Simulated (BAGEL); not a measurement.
# C2H4N2Si (SMILES C=N[SiH2]C#N): HF/3-21G (density fitting with qzvpp-jkfit)

What is the vertical singlet–triplet gap of C2H4N2Si at HF/3-21G (density fitting with qzvpp-jkfit)? 

The calculation is run with BAGEL 1.2.2.

1 further run of the same task is left out (set aside as unsound or not needed).

### 1 Starting point

The species is C2H4N2Si (9 atoms), meant as a singlet with charge 0. SMILES: `C=N[SiH2]C#N`. The coordinates come from a GFN2-xTB relaxation. This is one conformer, not always the lowest.

Bond lengths: C1–N2 1.246 Å, N2–Si3 1.717 Å, Si3–C4 1.869 Å, C4–N5 1.145 Å, C1–H6 1.094 Å, C1–H7 1.087 Å, Si3–H8 1.468 Å, Si3–H9 1.459 Å. Some angles: C1–N2–Si3 136.9°, N2–Si3–C4 101.4°, Si3–C4–N5 178.3°, N2–C1–H6 125.0°, N2–C1–H7 119.2°, N2–Si3–H8 120.7°, N2–Si3–H9 104.1°, C4–Si3–H8 106.2°, C4–Si3–H9 109.7°, H6–C1–H7 115.8°.

### 2 A single-point energy at HF/3-21G (density fitting with qzvpp-jkfit)

File job.json:

```json
{ "bagel" : [

{
  "title" : "molecule",
  "basis" : "3-21g",
  "df_basis" : "qzvpp-jkfit",
  "angstrom" : "true",
  "geometry" : [
    { "atom" : "C", "xyz" : [    1.347660,    0.824080,    0.994470 ] },
    { "atom" : "N", "xyz" : [    0.669680,    0.554920,   -0.015800 ] },
    { "atom" : "Si", "xyz" : [   -0.938530,    0.053400,   -0.349030 ] },
    { "atom" : "C", "xyz" : [   -0.643660,   -1.575130,   -1.217140 ] },
    { "atom" : "N", "xyz" : [   -0.496650,   -2.579230,   -1.746650 ] },
    { "atom" : "H", "xyz" : [    0.982050,    0.783810,    2.024350 ] },
    { "atom" : "H", "xyz" : [    2.384800,    1.127050,    0.872380 ] },
    { "atom" : "H", "xyz" : [   -1.877610,   -0.228690,    0.743450 ] },
    { "atom" : "H", "xyz" : [   -1.427720,    1.039790,   -1.306010 ] }
  ]
},
{
  "title" : "hf"
},
{
  "title" : "print",
  "file" : "orbitals.molden",
  "orbitals" : "true"
}

]}
```

Launch:

```sh
BAGEL_NUM_THREADS=1 BAGEL job.json > job.out
```

The log of the run:

```text
* using 1 threads per process

  ===============================================================
  ===============================================================

  *** Geometry ***

  { "atom" : "C", "xyz" : [      2.546708,      1.557286,      1.879276 ] },
  { "atom" : "N", "xyz" : [      1.265512,      1.048647,     -0.029858 ] },
  { "atom" : "Si", "xyz" : [     -1.773565,      0.100911,     -0.659571 ] },
  { "atom" : "C", "xyz" : [     -1.216341,     -2.976564,     -2.300061 ] },
  { "atom" : "N", "xyz" : [     -0.938532,     -4.874038,     -3.300690 ] },
  { "atom" : "H", "xyz" : [      1.855806,      1.481186,      3.825467 ] },
  { "atom" : "H", "xyz" : [      4.506619,      2.129816,      1.648559 ] },
  { "atom" : "H", "xyz" : [     -3.548169,     -0.432161,      1.404917 ] },
  { "atom" : "H", "xyz" : [     -2.698000,      1.964918,     -2.468001 ] },

  Number of auxiliary basis functions:      504

  Since a DF basis is specified, we compute 2- and 3-index integrals:
    o Being stored without compression. Storage requirement is 0.013 GB

  Number of basis functions:       57
  Number of electrons      :       44

    * METHOD: MOLECULE                             0.11

  *** RHF ***

  === Nuclear Repulsion ===
   185.8532080438

      * DIIS with orbital gradients will be used.

  === RHF iteration (3-21g) ===
      0       -473.11072510          0.02587473           0.02
      1       -473.20372431          0.02091904           0.02
      2       -473.29750531          0.00250332           0.02
      3       -473.29965602          0.00139284           0.02
      4       -473.30019672          0.00032392           0.02
      5       -473.30025220          0.00011257           0.02
      6       -473.30026241          0.00004796           0.02
      7       -473.30026434          0.00001280           0.02
      8       -473.30026442          0.00000836           0.02
      9       -473.30026444          0.00000333           0.02
     10       -473.30026445          0.00000184           0.02
     11       -473.30026445          0.00000078           0.02
     12       -473.30026445          0.00000043           0.02
     13       -473.30026445          0.00000021           0.02
     14       -473.30026445          0.00000008           0.02
     15       -473.30026445          0.00000005           0.02
     16       -473.30026445          0.00000002           0.02
     17       -473.30026445          0.00000001           0.02
    * SCF iteration converged.

    * Permanent dipole moment:
           (    0.179350,    -1.292929,    -1.448067) a.u.

    * METHOD: HF                                   0.43

    * METHOD: PRINT                                0.00

  ===============================================================
```

Wall time 0.7 s (1 thread of AMD EPYC 9R45 (Zen 5), shared host); peak memory 0.094 GiB.

### 3 The triplet, same level

File calc.json:

```json
{ "bagel": [

{
  "title": "molecule",
  "basis": "3-21g",
  "df_basis": "qzvpp-jkfit",
  "angstrom": true,
  "geometry": [
    { "atom": "C", "xyz": [    1.347660,    0.824080,    0.994470 ] },
    { "atom": "N", "xyz": [    0.669680,    0.554920,   -0.015800 ] },
    { "atom": "Si", "xyz": [   -0.938530,    0.053400,   -0.349030 ] },
    { "atom": "C", "xyz": [   -0.643660,   -1.575130,   -1.217140 ] },
    { "atom": "N", "xyz": [   -0.496650,   -2.579230,   -1.746650 ] },
    { "atom": "H", "xyz": [    0.982050,    0.783810,    2.024350 ] },
    { "atom": "H", "xyz": [    2.384800,    1.127050,    0.872380 ] },
    { "atom": "H", "xyz": [   -1.877610,   -0.228690,    0.743450 ] },
    { "atom": "H", "xyz": [   -1.427720,    1.039790,   -1.306010 ] }
  ]
},
{ "title": "uhf", "nopen": 2 },
{ "title": "print", "file": "orbitals.molden", "orbitals": true }

]}
```

Launch:

```sh
BAGEL_NUM_THREADS=1 BAGEL calc.json > calc.out
```

The log of the run:

```text
* using 1 threads per process

  ===============================================================
  ===============================================================

  *** Geometry ***

  { "atom" : "C", "xyz" : [      2.546708,      1.557286,      1.879276 ] },
  { "atom" : "N", "xyz" : [      1.265512,      1.048647,     -0.029858 ] },
  { "atom" : "Si", "xyz" : [     -1.773565,      0.100911,     -0.659571 ] },
  { "atom" : "C", "xyz" : [     -1.216341,     -2.976564,     -2.300061 ] },
  { "atom" : "N", "xyz" : [     -0.938532,     -4.874038,     -3.300690 ] },
  { "atom" : "H", "xyz" : [      1.855806,      1.481186,      3.825467 ] },
  { "atom" : "H", "xyz" : [      4.506619,      2.129816,      1.648559 ] },
  { "atom" : "H", "xyz" : [     -3.548169,     -0.432161,      1.404917 ] },
  { "atom" : "H", "xyz" : [     -2.698000,      1.964918,     -2.468001 ] },

  Number of auxiliary basis functions:      504

  Since a DF basis is specified, we compute 2- and 3-index integrals:
    o Being stored without compression. Storage requirement is 0.013 GB

  Number of basis functions:       57
  Number of electrons      :       44

    * METHOD: MOLECULE                             0.11

  *** Open-shell HF ***

  === Nuclear Repulsion ===
   185.8532080438

      * DIIS with orbital gradients will be used.

  === UHF iteration (3-21g) ===
      0       -472.96978423          0.04921312           0.05
      1       -473.09364193          0.03972951           0.04
      2       -473.11995794          0.03748601           0.04
      3       -473.19435951          0.00335396           0.04
      4       -473.19706030          0.00170534           0.05
      5       -473.19828190          0.00063298           0.04
      6       -473.19850187          0.00022212           0.05
      7       -473.19854188          0.00010472           0.04
      8       -473.19855276          0.00004474           0.05
      9       -473.19855533          0.00002557           0.04
[... 19 lines of this table left out ...]
     29       -473.19855887          0.00000005           0.05
     30       -473.19855888          0.00000003           0.05
     31       -473.19855888          0.00000001           0.05
     32       -473.19855888          0.00000001           0.04
    * SCF iteration converged.

    * S^2 (UHF) is 2.0141

    * Permanent dipole moment:
           (    0.522810,    -1.147450,    -0.896744) a.u.

    * METHOD: UHF                                  1.56

    * METHOD: PRINT                                0.00

  ===============================================================
```

Wall time 1.9 s (1 thread of AMD EPYC 9R45 (Zen 5), shared host); peak memory 0.093 GiB.

### 4 Summary of results

At HF/3-21G (density fitting with qzvpp-jkfit):

| quantity | value |
| --- | --- |
| singlet: total energy | -473.30026 Eh |
| singlet: dipole moment | 4.96 D |
| singlet: HOMO energy | -10.63 eV |
| singlet: LUMO energy | 3.25 eV |
| singlet: HOMO–LUMO gap | 13.87 eV |
| triplet: total energy | -473.19856 Eh |
| triplet: dipole moment | 3.93 D |
| triplet: ⟨S²⟩ | 2.014 |
| vertical energy of the triplet above the singlet | 2.768 eV |

**Reading.** At this shape the triplet lies 2.77 eV (267 kJ/mol) above the singlet.
